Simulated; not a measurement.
# What each level of theory costs: C8H6S2, SMILES c1csc(c1)c1cccs1, on Neoverse N1 cores, threads left to the program

The runs below are of the program on an Arm Neoverse N1 node (56 of its 64 cores, memory capped at 64 GiB); a node with eight NVIDIA H100 80GB cards and 96 AMD EPYC 7R13 cores; a node with four NVIDIA GB300 Max-Q cards and 144 Grace (Neoverse V2) cores; a node with four NVIDIA GB200 cards and 144 Grace (Neoverse V2) cores, one at a time and with no other job on the machine; times are wall-clock times from launch to exit, at two digits. System services beside the runs took up to 4 cores. Precision is the program's default, which works at lower precision where that pays. The program fits or factors the two-electron integrals of a Gaussian basis by default.

The first rung is HF.

Commands are shown without the flags for output files and display.

| Quantity | Value |
| --- | --- |
| atoms | 16 |
| electrons | 86 |
| basis | def2-svp |
| basis functions | 178 |

Input used:

```yaml
crystal:
  periodic: [false, false, false]
  atoms:
    - { symbol: C, position_ang: [-2.8800, -0.5900, 0.5200] }
    - { symbol: C, position_ang: [-3.1900, 0.6900, 0.1300] }
    - { symbol: S, position_ang: [-1.8000, 1.5800, -0.3200] }
    # ... 12 more atoms, left out here ...
    - { symbol: H, position_ang: [3.9300, 1.5200, -0.9600] }
basis:
  gaussian: { orbitals: def2-svp }
hamiltonian: { xc: hf }
```

Command for every rung:

```bash
taskset -c 8-63 dft run input.yaml --backend cpu --max-ram 64GiB
```

Lines that stand in the other rungs' inputs in place of, or beside, those above:

```yaml
# PBE
hamiltonian: { xc: pbe }
# r2SCAN
hamiltonian: { xc: r2scan }
# PBE0
hamiltonian: { xc: pbe0 }
# wB97M-V
hamiltonian: { xc: { name: wB97M-V } }
# MP2
correlation: { method: mp2 }
# (no hamiltonian line)
# RPA on PBE0
hamiltonian: { xc: pbe0 }
correlation: { method: rpa }
# CCSD(T)
correlation: { method: ccsd_t }
# (no hamiltonian line)
```

| level | wall time | against HF | SCF iterations | threads | host memory (GiB) |
| --- | --- | --- | --- | --- | --- |
| HF | 0.84 s | 1.0 | 12 | 56 | 0.59 |
| PBE | 0.97 s | 1.2 | 23 | 56 | 0.45 |
| PBE0 | 1.1 s | 1.3 | 19 | 56 | 0.69 |
| MP2 | 1.3 s | 1.6 | 17 | 56 | 0.69 |
| RPA on PBE0 | 2.1 s | 2.5 | 22 | 56 | 0.72 |
| wB97M-V | 2.8 s | 3.4 | 19 | 56 | 1.0 |
| CCSD(T) | 15 s | 18 | 24 | 56 | 2.6 |

SCF iterations count the mean-field evaluations of all starts and steps, without the stability tests. Correlated methods freeze the cores.

The first rung takes under a second, so the ratios are rough.

The same inputs on other machines (1 × H100: dft run input.yaml --backend cuda --devices 1; 1 × GB300: dft run input.yaml --backend cuda --devices 1; 1 × GB200: dft run input.yaml --backend cuda --devices 1):

| level | 1 × H100 | 1 × GB300 | 1 × GB200 |
| --- | --- | --- | --- |
| CCSD(T) | 2.8 s | 4.2 s | 3.6 s |
| HF | 1.7 s | 1.9 s | 2.3 s |
| MP2 | 1.8 s | 2.9 s | 2.3 s |
| PBE | 2.0 s | 2.5 s | 2.3 s |
| PBE0 | 1.8 s | 2.7 s | 2.2 s |
| RPA on PBE0 | 2.5 s | 3.7 s | 2.6 s |
| r2SCAN | 2.0 s | 3.9 s | 2.5 s |
| wB97M-V | 2.3 s | 4.8 s | 2.9 s |

Q: How long does r2SCAN take on Neoverse N1 cores, threads left to the program?

A: 1.8 s, 2.1 times the first rung; peak host memory 0.57 GiB.
